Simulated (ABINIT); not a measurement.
# CuPb (Fm-3m) in ABINIT: phonons at a zone-boundary q with LDA

Aim: the phonons at a zone-boundary q of CuPb with LDA.

All numbers are computed with ABINIT 10.8.3 (patched build); they aren't measurements. Logs are shortened: lines on timing, memory, paths and dates and some standing lists are left out, and cuts for length are marked. The log counts tension as positive stress, the text compression.

## Step 1: The structure

It takes space group Fm-3m (No. 225, cubic). The conventional cell has a = 5.226 Å, b = 5.226 Å, c = 5.226 Å, α = 90.00°, β = 90.00°, γ = 90.00°. Cu (site symmetry m-3m) is surrounded by 6 Pb at 2.61 Å. Pb (site symmetry m-3m) has 6 Cu at 2.61 Å as nearest neighbours.

The cell was built by a generator and needn't be a form met in nature.

## Step 2: Phonons at a zone-boundary q, LDA

Contents of run.abi:

```
ndtset 2

pp_dirpath "./"
pseudos "Cu.hgh, Pb.hgh"

acell 3*1.0 Angstrom
rprim
     0.0000000000     2.6129065500     2.6129065500
     2.6129065500     0.0000000000     2.6129065500
     2.6129065500     2.6129065500     0.0000000000
ntypat 2
znucl 29 82
natom 2
typat 1 2
xred
            0.0            0.0            0.0
            1/2            1/2            1/2

ecut 15.0

ngkpt 10 10 10
nshiftk 1
shiftk 0.0 0.0 0.0

ixc 7

nband 11
occopt 3
tsmear 0.00734986

nstep 80

prteig 0
prtebands 0
prtwf 0
prtden 0
prtpot 0

kptopt1 1
tolvrs1 1.0e-15
prtwf1 1
tolwfr1 1.0e-14
nbdbuf1 4
nline1 6

rfphon2 1
rfatpol2 1 2
rfdir2 1 1 1
getwfk2 1
kptopt2 3
nqpt2 1
qpt2 1/2 0.0 1/2
tolvrs2 1.0e-8
```

Potentials or basis: HGH LDA.

The run is started by

```
$ abinit run.abi > log 2>&1
```

run.abo:

```text
.Version 10.8.3 of ABINIT
 DATASET    1 : space group Fm -3 m (#225); Bravais cF (face-center cubic)
================================================================================
 Values of the parameters that define the memory need for DATASET  1.
     intxc =       0    ionmov =       0      iscf =       7    lmnmax =       6
     lnmax =       6     mgfft =      27  mpssoang =       3    mqgrid =    3001
     natom =       2  nloc_mem =       1    nspden =       1   nspinor =       1
    nsppol =       1      nsym =      48    n1xccc =       0    ntypat =       2
    occopt =       3   xclevel =       1
       mpw =         678          nfft =       19683          nkpt =          47
================================================================================
================================================================================

 DATASET    2 : space group Fm -3 m (#225); Bravais cF (face-center cubic)
================================================================================
 Values of the parameters that define the memory need for DATASET  2 (RF).
     intxc =       0      iscf =       7    lmnmax =       6     lnmax =       6
     mgfft =      27  mpssoang =       3    mqgrid =    3001     natom =       2
  nloc_mem =       1    nspden =       1   nspinor =       1    nsppol =       1
      nsym =      48    n1xccc =       0    ntypat =       2    occopt =       3
   xclevel =       1
      nfft =       19683          nkpt =        1000
================================================================================
================================================================================

--------------------------------------------------------------------------------
------------- Echo of variables that govern the present computation ------------
--------------------------------------------------------------------------------
 -outvars: echo values of preprocessed input variables --------
            acell      1.8897261259E+00  1.8897261259E+00  1.8897261259E+00 Bohr
              amu      6.35460000E+01  2.07200000E+02
             ecut      1.50000000E+01 Hartree
           getwfk1          0
           getwfk2          1
                       outvar_i_n : Printing only first  50 k-points.
              ixc           7
           jdtset        1    2
                       outvar_i_n : Printing only first  50 k-points.
           kptopt1          1
           kptopt2          3
         kptrlatt       10    0    0      0   10    0      0    0   10
          kptrlen      6.98293087E+01
            natom           2
            nband1         11
            nband2         11
           nbdbuf1          4
           nbdbuf2          2
           ndtset           2
            ngfft          27      27      27
             nkpt1         47
             nkpt2       1000
            nline1          6
            nline2          4
             nqpt1          0
             nqpt2          1
            nstep          80
             nsym          48
           ntypat           2
                       prtocc : prtvol=0, do not print more k-points.
           occopt           3
        optdriver1          0
        optdriver2          1
           prtden           0
        prtebands           0
           prteig           0
            prtwf1          1
            prtwf2          0
              qpt1     0.00000000E+00  0.00000000E+00  0.00000000E+00
              qpt2     5.00000000E-01  0.00000000E+00  5.00000000E-01
           rfphon1          0
           rfphon2          1
            rprim      0.0000000000E+00  2.6129065500E+00  2.6129065500E+00
                       2.6129065500E+00  0.0000000000E+00  2.6129065500E+00
                       2.6129065500E+00  2.6129065500E+00  0.0000000000E+00
          spgroup         225
           tolvrs1     1.00000000E-15
           tolvrs2     1.00000000E-08
           tolwfr1     1.00000000E-14
           tolwfr2     0.00000000E+00
           tsmear      7.34986000E-03 Hartree
            typat      1  2
                       outvars : Printing only first  50 k-points.
           xangst      0.0000000000E+00  0.0000000000E+00  0.0000000000E+00
                       2.6129065500E+00  2.6129065500E+00  2.6129065500E+00
            xcart      0.0000000000E+00  0.0000000000E+00  0.0000000000E+00
                       4.9376777721E+00  4.9376777721E+00  4.9376777721E+00
             xred      0.0000000000E+00  0.0000000000E+00  0.0000000000E+00
                       5.0000000000E-01  5.0000000000E-01  5.0000000000E-01
            znucl       29.00000   82.00000

[... 143 lines left out ...]
 Eigenvalues (hartree) for nkpt=  47  k points:
 kpt#   1, nband= 11, wtk=  0.00100, kpt=  0.0000  0.0000  0.0000 (reduced coord)
  -0.34310    0.28503    0.28503    0.28503    0.43354    0.46063    0.46063    0.46063
   0.51228    0.57866    0.57866
      occupation numbers for kpt#   1
   2.00000    0.00000    0.00000    0.00000    0.00000    0.00000    0.00000    0.00000
   0.00000    0.00000    0.00000
 prteigrs : prtvol=0 or 1, do not print more k-points.

--- !EnergyTerms
iteration_state     : {dtset: 1, }
comment             : Components of total free energy in Hartree
kinetic             :  1.40853789608209E+00
hartree             :  4.65775055659028E-02
xc                  : -1.26338726763223E+00
Ewald energy        : -4.38771636884393E+00
psp_core            :  3.00909388974132E-01
local_psp           : -2.45263874377669E-01
non_local_psp       : -9.43930155178895E-02
internal            : -4.23473573574959E+00
'-kT*entropy'       : -3.30921403520233E-03
total_energy        : -4.23804494978479E+00
total_energy_eV     : -1.15323078056423E+02
band_energy         : -4.83947777319072E-01
...

 Cartesian components of stress tensor (hartree/bohr^3)
  sigma(1 1)=  1.21982196E-03  sigma(3 2)=  0.00000000E+00
  sigma(2 2)=  1.21982196E-03  sigma(3 1)=  0.00000000E+00
  sigma(3 3)=  1.21982196E-03  sigma(2 1)=  0.00000000E+00

-Cartesian components of stress tensor (GPa)         [Pressure= -3.5888E+01 GPa]
- sigma(1 1)=  3.58884012E+01  sigma(3 2)=  0.00000000E+00
- sigma(2 2)=  3.58884012E+01  sigma(3 1)=  0.00000000E+00
- sigma(3 3)=  3.58884012E+01  sigma(2 1)=  0.00000000E+00

================================================================================
== DATASET  2 ==================================================================

--- !DatasetInfo
iteration_state: {dtset: 2, }
dimensions: {natom: 2, nkpt: 1000, mband: 11, nsppol: 1, nspinor: 1, nspden: 1, mpw: 692, }
cutoff_energies: {ecut:  15.0, pawecutdg:  -1.0, }
electrons: {nelect:   5.00000000E+00, charge:   0.00000000E+00, occopt:   3.00000000E+00, tsmear:   7.34986000E-03, }
meta: {optdriver: 1, rfphon: 1, }
...

 mkfilename : getwfk/=0, take file _WFK from output of DATASET   1.

 Exchange-correlation functional for the present dataset will be:
  LDA: Perdew-Wang 92 LSD fit to Ceperley-Alder data - ixc=7
  J.P.Perdew and Y.Wang, PRB 45, 13244 (1992)

 Real(R)+Recip(G) space primitive vectors, cartesian coordinates (Bohr,Bohr^-1):
 R(1)=  0.0000000  4.9376778  4.9376778  G(1)= -0.1012622  0.1012622  0.1012622
 R(2)=  4.9376778  0.0000000  4.9376778  G(2)=  0.1012622 -0.1012622  0.1012622
 R(3)=  4.9376778  4.9376778  0.0000000  G(3)=  0.1012622  0.1012622 -0.1012622
 Unit cell volume ucvol=  2.4076770E+02 bohr^3
 Angles (23,13,12)=  6.00000000E+01  6.00000000E+01  6.00000000E+01 degrees
 setup1 : take into account q-point for computing boxcut.

 getcut: wavevector=  0.5000  0.0000  0.5000  ngfft=  27  27  27
         ecut(hartree)=     15.000   => boxcut(ratio)=   2.05513
--------------------------------------------------------------------------------

 ==>  initialize data related to q vector <==

 The list of irreducible perturbations for this q vector is:
    1)    idir= 1    ipert=   1
    2)    idir= 2    ipert=   1
    3)    idir= 1    ipert=   2
    4)    idir= 2    ipert=   2

================================================================================

 The perturbation idir=   3  ipert=   1 is
 symmetric of a previously calculated perturbation.
 So, its SCF calculation is not needed.

 The perturbation idir=   3  ipert=   2 is
 symmetric of a previously calculated perturbation.
 So, its SCF calculation is not needed.

--------------------------------------------------------------------------------
 Perturbation wavevector (in red.coord.)   0.500000  0.000000  0.500000
 Perturbation : displacement of atom   1   along direction   1
 Found     2 symmetries that leave the perturbation invariant.
 symkpt : the number of k-points, thanks to the symmetries,
 is reduced to   550 .
[... 158 lines left out ...]
 2DEtotal=    0.6752816349E+00 Ha. Also 2DEtotal=    0.183753493909E+02 eV
    (2DErelax=   -4.2944677350E+01 Ha. 2DEnonrelax=    4.3619958985E+01 Ha)
    (  non-var. 2DEtotal :    6.7528259693E-01 Ha)

================================================================================

 ---- first-order wavefunction calculations are completed ----

 ==> Compute Derivative Database <==

  Dynamical matrix, in cartesian coordinates,
   if specified in the inputs, asr has been imposed
     j1       j2             matrix element
  dir pert dir pert     real part    imaginary part

   1    1   1    1        -0.0013691972        -0.0000000000
   1    1   1    2        -0.0080775096        -0.0000000001

   2    1   2    1        -0.0114987487        -0.0000000000
   2    1   2    2         0.0190776564        -0.0000000000
[... 10 lines left out ...]
   3    2   3    1        -0.0080775179         0.0000000001
   3    2   3    2         0.0138487461        -0.0000000000

  Phonon wavevector (reduced coordinates) :  0.50000  0.00000  0.50000
 Phonon energies in Hartree :
  -3.778494E-04 -1.821348E-04 -1.821348E-04  2.408710E-04  2.408710E-04
   3.032322E-04
 Phonon frequencies in cm-1    :
  -8.292836E+01 -3.997396E+01 -3.997396E+01  5.286507E+01  5.286507E+01
   6.655178E+01

== END DATASET(S) ==============================================================
================================================================================

 -outvars: echo values of variables after computation  --------
            acell      1.8897261259E+00  1.8897261259E+00  1.8897261259E+00 Bohr
           etotal1    -4.2380449498E+00
           etotal2     6.7528163486E-01
            fcart1    -0.0000000000E+00 -0.0000000000E+00 -0.0000000000E+00
                      -0.0000000000E+00 -0.0000000000E+00 -0.0000000000E+00
            fcart2     0.0000000000E+00  0.0000000000E+00  0.0000000000E+00
                       0.0000000000E+00  0.0000000000E+00  0.0000000000E+00
            rprim      0.0000000000E+00  2.6129065500E+00  2.6129065500E+00
                       2.6129065500E+00  0.0000000000E+00  2.6129065500E+00
                       2.6129065500E+00  2.6129065500E+00  0.0000000000E+00
           strten1     1.2198219635E-03  1.2198219635E-03  1.2198219635E-03
                       0.0000000000E+00  0.0000000000E+00  0.0000000000E+00
           strten2     0.0000000000E+00  0.0000000000E+00  0.0000000000E+00
                       0.0000000000E+00  0.0000000000E+00  0.0000000000E+00
           xangst      0.0000000000E+00  0.0000000000E+00  0.0000000000E+00
                       2.6129065500E+00  2.6129065500E+00  2.6129065500E+00
             xred      0.0000000000E+00  0.0000000000E+00  0.0000000000E+00
                       5.0000000000E-01  5.0000000000E-01  5.0000000000E-01
 Calculation completed.
```

Wall time 5.6 min (1 thread of Arm Neoverse V1, shared host); peak memory 0.26 GiB.

Results:

```yaml
Free_energy: -115.3231 eV
Pressure: -35.9 GPa
Band_gap_on_the_k_mesh: none (metal or under the smearing width)
Highest_phonon_frequency_at_the_q_point_run: 67 cm⁻¹
Most_unstable_mode: 83i cm⁻¹
```

Phonon frequencies in cm⁻¹ (negative: imaginary):
| q point | frequencies |
| --- | --- |
| (0.500, 0.000, 0.500) | -83 -40 -40 53 53 67 |

Caveat: some modes are imaginary; the pressure on the cell as given is tens of GPa; HGH potentials are hard and often keep d shells in the core, so these values are rough. The run has no spin-orbit coupling, so splittings on Pb are missing.
